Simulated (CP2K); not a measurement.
# PM6 run of BSiH2Cl2 (SMILES [SiH2]B(Cl)Cl), part 2 of 2

CP2K 2026.2. Earlier steps stand in the parts before.

## Step 3: The singlet cation

The input, mol.inp:

```
&FORCE_EVAL
   METHOD Quickstep
   &DFT
      CHARGE 1
      &QS
         METHOD PM6
         EPS_DEFAULT 1.0E-10
         &SE
            &COULOMB
               CUTOFF [angstrom] 50
               RC_RANGE [angstrom] 0
            &END COULOMB
            &EXCHANGE
               CUTOFF [angstrom] 50
               RC_RANGE [angstrom] 0
            &END EXCHANGE
         &END SE
      &END QS
      &POISSON
         PERIODIC NONE
         POISSON_SOLVER ANALYTIC
      &END POISSON
      &SCF
         SCF_GUESS ATOMIC
         EPS_SCF 1.0E-07
         MAX_SCF 50
         &OT
            MINIMIZER CG
            PRECONDITIONER FULL_SINGLE_INVERSE
         &END OT
         &OUTER_SCF
            EPS_SCF 1.0E-07
            MAX_SCF 8
         &END OUTER_SCF
      &END SCF
      &PRINT
         &MOMENTS
            PERIODIC F
            REFERENCE COM
            MAX_MOMENT 1
         &END MOMENTS
         &MO_CUBES
            NLUMO 5
            NHOMO -1
            WRITE_CUBE F
         &END MO_CUBES
         &HIRSHFELD OFF
         &END HIRSHFELD
      &END PRINT
   &END DFT
   &SUBSYS
      &CELL
         ABC 11.9 13.8 13.4
         PERIODIC NONE
      &END CELL
      &COORD
         SCALED T
         Si   0.47231008   0.56734964   0.47090858
         B    0.51756723   0.44022428   0.50637724
         Cl   0.50198487   0.39567355   0.62847575
         Cl   0.57806975   0.36146558   0.41792575
         H    0.48196471   0.60992935   0.37152425
         H    0.42193025   0.63853442   0.53792276
      &END COORD
   &END SUBSYS
&END FORCE_EVAL

&GLOBAL
   PROJECT_NAME mol
   RUN_TYPE ENERGY
   PRINT_LEVEL MEDIUM
&END GLOBAL
```

The run is started by

```console
$ OMP_NUM_THREADS=1 cp2k.psmp mol.inp > mol.out
```

Output:

```text
CP2K| version string:                                       CP2K version 2026.2
 CP2K| Input file name                                                   mol.inp

 GLOBAL| Basis set file name                                           BASIS_SET
 GLOBAL| Potential file name                                           POTENTIAL
 GLOBAL| Coordinate file name                                      __STD_INPUT__
 GLOBAL| Method name                                                        CP2K
 GLOBAL| Project name                                                        mol
 GLOBAL| Run type                                                         ENERGY
 GLOBAL| FFT library                                                       FFTW3
 GLOBAL| Diagonalization library                                       ScaLAPACK
 GLOBAL| Global print level                                               MEDIUM
 GLOBAL| Total number of message passing processes                             1
 GLOBAL| Number of threads for this process                                    1
 GLOBAL| CPU model name           Intel(R) Xeon(R) Platinum 8259CL CPU @ 2.50GHz

 CELL| Volume [angstrom^3]:                                          2200.548000
 CELL| Vector a [angstrom]:      11.900     0.000     0.000   |a| =    11.900000
 CELL| Vector b [angstrom]:       0.000    13.800     0.000   |b| =    13.800000
 CELL| Vector c [angstrom]:       0.000     0.000    13.400   |c| =    13.400000
 CELL| Angle (b,c), alpha [degree]:                                    90.000000
 CELL| Angle (a,c), beta  [degree]:                                    90.000000
 CELL| Angle (a,b), gamma [degree]:                                    90.000000
 CELL| Numerically orthorhombic:                                             YES
 CELL| Periodicity                                                          NONE

 GENERATE|  Preliminary Number of Bonds generated:                             0
 GENERATE|  Achieved consistency in connectivity generation.

                                   2008 - 2015

 SEMIEMPIRICAL|                             Coulomb Integral cutoff/taper values
 SEMIEMPIRICAL| Cutoff [a.u.]                                             94.486
 SEMIEMPIRICAL| Taper  [a.u.]                                             94.486
 SEMIEMPIRICAL| Range  [a.u.]                                              0.000

 SEMIEMPIRICAL|                            Exchange Integral cutoff/taper values
 SEMIEMPIRICAL| Cutoff [a.u.]                                             94.486
 SEMIEMPIRICAL| Taper  [a.u.]                                             94.486
 SEMIEMPIRICAL| Range  [a.u.]                                              0.000

 ATOMIC KIND INFORMATION

  1. Atomic kind: Si                                    Number of atoms:       1

     Orbital Basis Set                                            Silicon_STO-6G

       Number of orbital shell sets:                                           3
       Number of orbital shells:                                               3
       Number of primitive Cartesian functions:                               18
       Number of Cartesian basis functions:                                   10
       Number of spherical basis functions:                                    9
       Norm type:                                                              2

     AE Potential information for                                        Silicon
       Gaussian exponent of the core charge distribution:               1.623245
       Electronic configuration (s p d ...):                       2   2   0   0

  2. Atomic kind: B                                     Number of atoms:       1

     Orbital Basis Set                                              Boron_STO-6G

       Number of orbital shell sets:                                           2
       Number of orbital shells:                                               2
       Number of primitive Cartesian functions:                               12
       Number of Cartesian basis functions:                                    4
       Number of spherical basis functions:                                    4
       Norm type:                                                              2

     AE Potential information for                                          Boron
       Gaussian exponent of the core charge distribution:               2.974420
       Electronic configuration (s p d ...):                       2   1   0   0

  3. Atomic kind: Cl                                    Number of atoms:       2

     Orbital Basis Set                                           Chlorine_STO-6G

       Number of orbital shell sets:                                           3
       Number of orbital shells:                                               3
       Number of primitive Cartesian functions:                               18
       Number of Cartesian basis functions:                                   10
       Number of spherical basis functions:                                    9
       Norm type:                                                              2

     AE Potential information for                                       Chlorine
       Gaussian exponent of the core charge distribution:               2.040608
       Electronic configuration (s p d ...):                       2   5   0   0

  4. Atomic kind: H                                     Number of atoms:       2

     Orbital Basis Set                                           Hydrogen_STO-6G

       Number of orbital shell sets:                                           1
       Number of orbital shells:                                               1
       Number of primitive Cartesian functions:                                6
       Number of Cartesian basis functions:                                    1
       Number of spherical basis functions:                                    1
       Norm type:                                                              2

     AE Potential information for                                       Hydrogen
       Gaussian exponent of the core charge distribution:              12.500000
       Electronic configuration (s p d ...):                       1   0   0   0

 MOLECULE KIND INFORMATION

 All atoms are their own molecule, skipping detailed information

 TOTAL NUMBERS AND MAXIMUM NUMBERS

  Total number of            - Atomic kinds:                                   4
                             - Atoms:                                          6
                             - Shell sets:                                    13
                             - Shells:                                        13
                             - Primitive Cartesian functions:                 78
                             - Cartesian basis functions:                     36
                             - Spherical basis functions:                     33

  Maximum angular momentum of the orbital basis functions:                     2

 MODULE QUICKSTEP: ATOMIC COORDINATES IN ANGSTROM

   Atom Kind Element         X             Y             Z       Z(eff)     Mass
      1    1 Si   14      5.620490      7.829425      6.310175   4.0000  28.0855
      2    2 B     5      6.159050      6.075095      6.785455   3.0000  10.8110
      3    3 Cl   17      5.973620      5.460295      8.421575   7.0000  35.4530
      4    3 Cl   17      6.879030      4.988225      5.600205   7.0000  35.4530
      5    4 H     1      5.735380      8.417025      4.978425   1.0000   1.0079
      6    4 H     1      5.020970      8.811775      7.208165   1.0000   1.0079

 SCF PARAMETERS         Density guess:                                    ATOMIC
                        --------------------------------------------------------
                        max_scf:                                              50
                        max_scf_history:                                       0
                        max_diis:                                              4
                        --------------------------------------------------------
                        eps_scf:                                        1.00E-07
                        eps_scf_history:                                0.00E+00
                        eps_diis:                                       0.00E+00
                        eps_eigval:                                     1.00E-05
                        --------------------------------------------------------
                        level_shift [a.u.]:                             0.000000
                        --------------------------------------------------------
                        Outer loop SCF in use
                        No variables optimised in outer loop
                        eps_scf                                         1.00E-07
                        max_scf                                                8
                        No outer loop optimization
                        step_size                                       5.00E-01

 PW_GRID| Information for grid number                                          1
 PW_GRID| Cutoff [a.u.]                                                      1.0
 PW_GRID| spherical cutoff:                                                   NO
 PW_GRID|   Bounds   1             -6       5                Points:          12
 PW_GRID|   Bounds   2             -6       5                Points:          12
 PW_GRID|   Bounds   3             -6       5                Points:          12
 PW_GRID| Volume element (a.u.^3)   8.594         Volume (a.u.^3)     14850.0342
 PW_GRID| Grid span                                                    FULLSPACE

 POISSON| Solver                                                        ANALYTIC
 POISSON| Periodicity                                                       NONE

 Extrapolation method: initial_guess

 Number of electrons:                                                         22
 Number of occupied orbitals:                                                 11
 Number of molecular orbitals:                                                11

 Number of orbital functions:                                                 33
 Number of independent orbital functions:                                     33

 SCF WAVEFUNCTION OPTIMIZATION

  ----------------------------------- OT ---------------------------------------
  Minimizer      : CG                  : conjugate gradient
  Preconditioner : FULL_SINGLE_INVERSE : inversion of
                                         H + eS - 2*(Sc)(c^T*H*c+const)(Sc)^T
  Precond_solver : DEFAULT
  Line search    : 2PNT                : 2 energies, one gradient
  stepsize       :    0.08000000                  energy_gap     :    0.08000000
  eps_taylor     :   0.10000E-15                  max_taylor     :             4
  ----------------------------------- OT ---------------------------------------

  Step     Update method      Time    Convergence         Total energy    Change
  ------------------------------------------------------------------------------
     1 OT CG       0.80E-01    0.0     0.24189899       -21.5182011241 -2.15E+01
     - OT LS       0.12E+00    0.0                      -22.6271459054
     2 OT CG       0.12E+00    0.0     0.18750700       -22.5657665263 -1.05E+00
     - OT LS       0.89E-01    0.0                      -22.8660617776
     3 OT CG       0.89E-01    0.0     0.19622741       -22.9012070049 -3.35E-01
     - OT LS       0.83E-01    0.0                      -23.4751682960
     4 OT CG       0.83E-01    0.0     0.09597225       -23.4852314987 -5.84E-01
     - OT LS       0.28E+00    0.0                      -23.6952585554
     5 OT CG       0.28E+00    0.0     0.08354370       -23.8160791040 -3.31E-01
     - OT LS       0.11E+00    0.0                      -23.7018974277
[... 85 lines of this table left out ...]
     - OT LS       0.13E+00    0.0                      -24.1018989754
    49 OT CG       0.13E+00    0.0     0.00000037       -24.1018989754 -6.27E-12
     - OT LS       0.17E+00    0.0                      -24.1018989754
    50 OT CG       0.17E+00    0.0     0.00000025       -24.1018989754 -4.28E-12

  Leaving inner SCF loop after reaching    50 steps.

  Core-core repulsion energy [eV]:                            940.54315428475388
  Core Hamiltonian energy [eV]:                              -994.50949600359229
  Two-electron integral energy [eV]:                        -1203.75936594654854
  Electronic energy [eV]:                                   -1596.38917897686656

  Total energy [eV]:                                         -655.84602469211268

  Atomic reference energy [eV]:                               663.89532618990791
  Heat of formation [kcal/mol]:                               185.62131691002517

  outer SCF iter =    1 RMS gradient =   0.25E-06 energy =        -24.1018989754

  ----------------------------------- OT ---------------------------------------
  Minimizer      : CG                  : conjugate gradient
  Preconditioner : FULL_SINGLE_INVERSE : inversion of
                                         H + eS - 2*(Sc)(c^T*H*c+const)(Sc)^T
  Precond_solver : DEFAULT
  Line search    : 2PNT                : 2 energies, one gradient
  stepsize       :    0.08000000                  energy_gap     :    0.08000000
  eps_taylor     :   0.10000E-15                  max_taylor     :             4
  ----------------------------------- OT ---------------------------------------

  Step     Update method      Time    Convergence         Total energy    Change
  ------------------------------------------------------------------------------
     1 OT CG       0.80E-01    0.0     0.00000022       -24.1018989754 -1.17E-12
     - OT LS       0.22E+00    0.0                      -24.1018989754
     2 OT CG       0.22E+00    0.0     0.00000010       -24.1018989754 -1.77E-12

  *** SCF run converged in     2 steps ***

  Core-core repulsion energy [eV]:                            940.54315428475388
  Core Hamiltonian energy [eV]:                              -994.50949004332813
  Two-electron integral energy [eV]:                        -1203.75937786723671
  Electronic energy [eV]:                                   -1596.38917897694660

  Total energy [eV]:                                         -655.84602469219271

  Atomic reference energy [eV]:                               663.89532618990791
  Heat of formation [kcal/mol]:                               185.62131690817927

  outer SCF iter =    2 RMS gradient =   0.99E-07 energy =        -24.1018989754
  outer SCF loop converged in   2 iterations or  102 steps

 POPULATION ANALYSIS

  # Atom   Element   Kind        Atomic population                    Net charge
       1      Si        1                 2.955742                      1.044258
       2      B         2                 3.018135                     -0.018135
       3      Cl        3                 7.006524                     -0.006524
       4      Cl        3                 7.011172                     -0.011172
       5      H         4                 1.004089                     -0.004089
       6      H         4                 1.004339                     -0.004339
 # Total charge                          22.000000                      1.000000

 SE_DIPOLE| Dipole type                                             non-periodic
 SE_DIPOLE| Moment [a.u.]           0.94196148      -3.04282568       0.80452681
 SE_DIPOLE| Moment [Debye]          2.39422703      -7.73409070       2.04490297
 SE_DIPOLE| Derivative [a.u.]       0.00000000       0.00000000       0.00000000

 *** WARNING in qs_scf_post_se.F:140 :: Printing of MO cube files not ***
 *** implemented for Semi-Empirical method.                           ***

 ENERGY| Total FORCE_EVAL ( QS ) energy [hartree]            -24.101898975423609

 MEMORY| Estimated peak process memory [MiB]                                 188

 -------------------------------------------------------------------------------
 ----                             MULTIGRID INFO                            ----
 -------------------------------------------------------------------------------
 total grid count     :          2970              cutoff [a.u.]            1.00

 -------------------------------------------------------------------------------
 -                                                                             -
 -                                T I M I N G                                  -
 -                                                                             -
 -------------------------------------------------------------------------------
 SUBROUTINE                       CALLS  ASD         SELF TIME        TOTAL TIME
                                MAXIMUM       AVERAGE  MAXIMUM  AVERAGE  MAXIMUM
 CP2K                                 1  1.0    0.004    0.004    1.187    1.187
 qs_energies                          1  2.0    0.000    0.000    1.177    1.177
 scf_env_do_scf                       1  3.0    0.000    0.000    1.172    1.172
 scf_env_do_scf_inner_loop          102  4.0    0.006    0.006    1.155    1.155
 qs_scf_new_mos                     102  5.0    0.001    0.001    1.028    1.028
 qs_scf_loop_do_ot                  102  6.0    0.001    0.001    1.027    1.027
 ot_scf_mini                        102  7.0    0.002    0.002    0.958    0.958
 dbcsr_multiply_generic            1384 10.0    0.051    0.051    0.845    0.845
 ot_mini                            102  8.0    0.001    0.001    0.462    0.462
 qs_ot_get_derivative                52  9.0    0.001    0.001    0.414    0.414
 make_m2s                          2768 11.0    0.029    0.029    0.397    0.397
 qs_ot_get_p                        104  8.0    0.001    0.001    0.367    0.367
 qs_ot_get_derivative_diag           49 10.0    0.002    0.002    0.314    0.314
 make_images                       2768 12.0    0.052    0.052    0.240    0.240
 qs_ot_p2m_diag                      99  9.0    0.004    0.004    0.203    0.203
 -------------------------------------------------------------------------------

 -------------------------------------------------------------------------------
```

Run time: 2.3 s. Hardware: 1 thread of Intel Xeon Platinum 8259CL at 2.50GHz (Skylake/Cascade Lake), shared host; peak memory 0.19 GiB.

## Step 4: Outcome

The summary covers parts 1 to 2.

Level: PM6.

| quantity | value |
| --- | --- |
| doublet BSiH2Cl2: total energy | -24.36133 Eh |
| doublet BSiH2Cl2: dipole moment | 2.50 D |
| doublet BSiH2Cl2: heat of formation | 22.8 kcal/mol |
| singlet cation: total energy | -24.10190 Eh |
| singlet cation: heat of formation | 185.6 kcal/mol |
| vertical ionisation energy (to the singlet cation) | 7.060 eV |

Removing an electron at fixed nuclei costs 7.06 eV (681 kJ/mol). Only the singlet of the ionised species was computed; a triplet could lie lower.
